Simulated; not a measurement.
# TiTe3Mo: a trial structure relaxed, part 3 of 3

Aim: relax a trial structure of TiTe3Mo and see where it ends.

DFT PBE, scalar-relativistic, plane waves, PAW. Earlier steps stand in the parts before.

### Step 6. Changing settings: chi_scale 0.1

Contents of input.yaml:

```yaml
crystal:
  lattice:
    - [3.7664147826, 0.0, 0.0]
    - [0.0, 3.7664147826, 0.0]
    - [0.0, 0.0, 9.0099275335]
  atoms:
    - { symbol: Ti, position: [0.5, 0.5, 0.5] }
    - { symbol: Te, position: [0.5, 0.5, 0.0] }
    - { symbol: Te, position: [0.0, 0.0, 0.2120023883] }
    - { symbol: Te, position: [0.0, 0.0, 0.7879976117] }
    - { symbol: Mo, position: [0.0, 0.0, 0.5] }
basis:
  ecutwfc: 420
kpoints:
  mp_grid: { grid: [10, 10, 4] }
hamiltonian:
  xc: pbe
scf:
  occupations: { method: gaussian, width: 0.1 }
  initial_density: { chi_scale: 0.1 }
output:
  forces: true
  eigenvalues: true
  stress: true
```

Run with:

```bash
$ dft run input.yaml --threads 1 --pin off --max-ram 2560MiB --backend cpu --events-out ev --progress --plain --runs-dir out
```

Log, shortened:

```text
Warning: RAYON_NUM_THREADS=1 ignored (pool sized by the plan → 1); use --threads N
[...]
Pseudopotentials: kind: paw
Pseudopotential: Ti, paw, valence charge 12, recommended cutoff 420 eV (normal), Ti.paw
Pseudopotential: Te, paw, valence charge 16, recommended cutoff 420 eV (normal), Te.paw
Pseudopotential: Mo, paw, valence charge 14, recommended cutoff 420 eV (normal), Mo.paw
Functional definition: PBE
[...]
Crystal: 5 atoms, lattice volume = 127.814 Å³
[...]
  atom   2  Te     0.00000000     0.00000000     0.00000000
  atom   3  Te     0.00000000     0.00000000     0.00397552
  atom   4  Te     0.00000000     0.00000000    -0.00397552
  atom   5  Mo    -0.00000000     0.00000000     0.00000000
[...]
--- Stress (GPa, compression-positive) ---
        0.010168       0.000000       0.000000
        0.000000       0.010168       0.000000
        0.000000       0.000000      -0.016469
  P = ⅓ Tr σ = 0.0013 GPa (0.013 kbar)
--- Band table (eV; the first three rows and the last of 63) ---
[...]
```

Run time: 29 s. Hardware: 1 thread of Arm Neoverse V1, shared host; peak memory 0.54 GiB.

```tsv
run	ending	energy change	pressure (GPa)	gap (eV)	force (eV/Å)	cycles	time
step 5	converged	0	0.0	0.00	0.00	-	2.2 min
variant	converged	0.0 meV/atom	0.0	0.00	0.00	11	29 s
```

The changed start doesn't alter the result here (within 0.5 meV/atom).

### Step 7. Summary of results

This closing draws on all 3 parts. Changes of volume or cell count from the first structure of part 1.

```
                              quantity                                                                      value
symmetry at the end (tolerance 0.05 Å)                                               space group P4/mmm (No. 123)
                     conventional cell  a = 3.766 Å, b = 3.766 Å, c = 9.010 Å, α = 90.00°, β = 90.00°, γ = 90.00°
                                volume                                                              25.56 Å³/atom
              energy over the elements                                                              +0.44 eV/atom
                       gap on the mesh                                                               none (metal)
```

The space group P4/mmm (No. 123) is kept, and the volume per atom shrinks by 20.9 % from the first guess. The formation energy is positive, so the separate elements lie lower. No finished test with a distortion of lower symmetry is shown, so the end may be a saddle point. The runs treat Te without spin-orbit coupling. Other magnetic orders were not searched.
